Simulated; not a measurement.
# InBi: the cost of one run

Computed with an electronic-structure code (DFT PBEsol, scalar-relativistic, plane waves, PAW, unless a step's input says otherwise).

The COD entry's cell or inner coordinates are ideal or old and differ from later refinements, so a difference from it is no clean test against experiment.

1 further run of the same task is left out (set aside as unsound or not needed).

## (1) The starting structure

Symmetry: P4/nmm, No. 129, tetragonal system. The conventional cell has a = 4.972 Å, b = 4.972 Å, c = 4.830 Å, α = 90.00°, β = 90.00°, γ = 90.00°. Around In (site symmetry -4m2) lie 4 Bi at 3.11 Å and 4 In at 3.52 Å. Bi (site symmetry 4mm) has 4 In at 3.11 Å as nearest neighbours.

Structure file:

```cif
data_structure
_symmetry_space_group_name_H-M 'P4/nmm:1'
_symmetry_Int_Tables_number 129
_cell_length_a 4.9720
_cell_length_b 4.9720
_cell_length_c 4.8300
_cell_angle_alpha 90.000
_cell_angle_beta 90.000
_cell_angle_gamma 90.000
_cell_volume 119.40
loop_
_atom_site_label
_atom_site_type_symbol
_atom_site_symmetry_multiplicity
_atom_site_Wyckoff_symbol
_atom_site_fract_x
_atom_site_fract_y
_atom_site_fract_z
_atom_site_occupancy
In1 In 2 a 0.00000 0.00000 0.00000 1
Bi1 Bi 2 c 0.00000 0.50000 0.38550 1
```

The structure comes from the Crystallography Open Database.

## (2) A single atom displaced

The change: atom 2 (In) moved by 0.15 Å.

File input.yaml:

```yaml
crystal:
  lattice:
    - [4.972, 0.0, 0.0]
    - [0.0, 4.972, 0.0]
    - [0.0, 0.0, 4.83]
  atoms:
    - { symbol: In, position: [0.0, 0.0, 0.0] }
    - { symbol: In, position: [0.5301689461, 0.5, 0.0] }
    - { symbol: Bi, position: [0.0, 0.5, 0.3855] }
    - { symbol: Bi, position: [0.5, 0.0, 0.6145] }
basis:
  ecutwfc: 420
kpoints:
  mp_grid: { grid: [8, 8, 8] }
hamiltonian:
  xc: pbesol
scf:
  occupations: { method: gaussian, width: 0.1 }
output:
  forces: true
  stress: true
  eigenvalues: true
```

The run is started by

```console
> dft run input.yaml --threads 1 --pin off --max-ram 1331MiB --backend cpu --events-out ev --progress --plain --runs-dir out
```

Q: Estimate wall time and peak memory on 1 thread of an Arm CPU, shared host.

About 74 s, with a peak of 0.7 GiB.
